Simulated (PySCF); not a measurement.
# C4H5B: the cost of one run

Method: levels as typed in each script, gas phase, geometry from GFN2-xTB; program: PySCF 2.14.0.

## Step 1: Where the work starts

SMILES `B1C=CC=C1`, 10 atoms, charge 0, spin multiplicity 1.

Bond lengths: B1–C2 1.576 Å, B1–C5 1.575 Å, B1–H6 1.165 Å, C2–C3 1.336 Å, C2–H7 1.078 Å, C3–C4 1.488 Å, C3–H8 1.079 Å, C4–C5 1.336 Å, C4–H9 1.079 Å, C5–H10 1.078 Å. Angles: C2–B1–C5 102.6°, C2–B1–H6 128.7°, C5–B1–H6 128.7°, B1–C2–C3 107.4°, B1–C2–H7 129.8°, C3–C2–H7 122.8°, C2–C3–C4 111.3°, C2–C3–H8 127.3°, C4–C3–H8 121.4°, C3–C4–C5 111.3°, C3–C4–H9 121.4°, C5–C4–H9 127.3°, B1–C5–C4 107.4°, B1–C5–H10 129.7°, C4–C5–H10 122.8°.

Geometry (Å):

```mol
C4H5B
  3D, bonds by distance, orders not assigned

 10 10  0  0  0  0  0  0  0  0999 V2000
    0.0033    1.3315    0.0000 B   0  0
   -1.2288    0.3484    0.0000 C   0  0
   -0.7457   -0.8976    0.0000 C   0  0
    0.7418   -0.9005    0.0000 C   0  0
    1.2298    0.3436    0.0000 C   0  0
    0.0064    2.4965    0.0000 H   0  0
   -2.2847    0.5661    0.0000 H   0  0
   -1.3101   -1.8176    0.0000 H   0  0
    1.3026   -1.8227    0.0000 H   0  0
    2.2865    0.5571    0.0000 H   0  0
  1  2  8  0
  2  3  8  0
  3  4  8  0
  4  5  8  0
  1  6  8  0
  2  7  8  0
  3  8  8  0
  4  9  8  0
  5 10  8  0
  1  5  8  0
M  END
```

## Step 2: Density, bond paths and surface potential (B3LYP/def2-svpd)

Input file input.py:

```python
import numpy as np
from pyscf import gto, scf, dft
from pyscf.scf import atom_ks, atom_hf
from scipy.linalg import block_diag

def solve(mol, dm0=None, hcore=None):
    mf = (dft.UKS if mol.spin else dft.RKS)(mol, xc='b3lyp')
    mf.grids.level = 3
    mf = mf.density_fit(auxbasis='def2-universal-jkfit')
    mf.conv_tol, mf.max_cycle = 1e-8, 80
    if hcore is not None:
        mf.get_hcore = lambda *args: hcore
    mf.kernel(dm0)
    if not mf.converged:
        mf = mf.newton().run(mf.mo_coeff, mf.mo_occ, max_cycle=30)
    assert mf.converged, 'SCF not converged'
    return mf

mol = gto.M(atom='''
B      0.00333     1.33151     0.00000
C     -1.22878     0.34843     0.00000
C     -0.74571    -0.89763     0.00000
C      0.74181    -0.90055     0.00000
C      1.22977     0.34359     0.00000
H      0.00639     2.49649     0.00000
H     -2.28465     0.56613     0.00000
H     -1.31012    -1.81760     0.00000
H      1.30261    -1.82273     0.00000
H      2.28649     0.55714     0.00000
''', basis='def2-svpd', charge=0, spin=0, verbose=4)
mf = solve(mol)
mf.analyze()
# spherically averaged free atoms, for the promolecule
atm = atom_ks.get_atm_nrks(mol, xc='b3lyp')
pro = block_diag(*[(atm[a[0]][2] * atm[a[0]][3]) @ atm[a[0]][2].T for a in mol._atom])
np.savez('result.npz', e=mf.e_tot, c=mf.mo_coeff, occ=mf.mo_occ, eps=mf.mo_energy, pro=pro, dip=mf.dip_moment(verbose=0), s2=mf.spin_square()[0])
```

Launch:

```sh
> OMP_NUM_THREADS=1 python input.py
```

What time and memory should one allow on 1 thread of Arm Neoverse V2, shared host?

About 12 s, with a peak of 0.53 GiB.
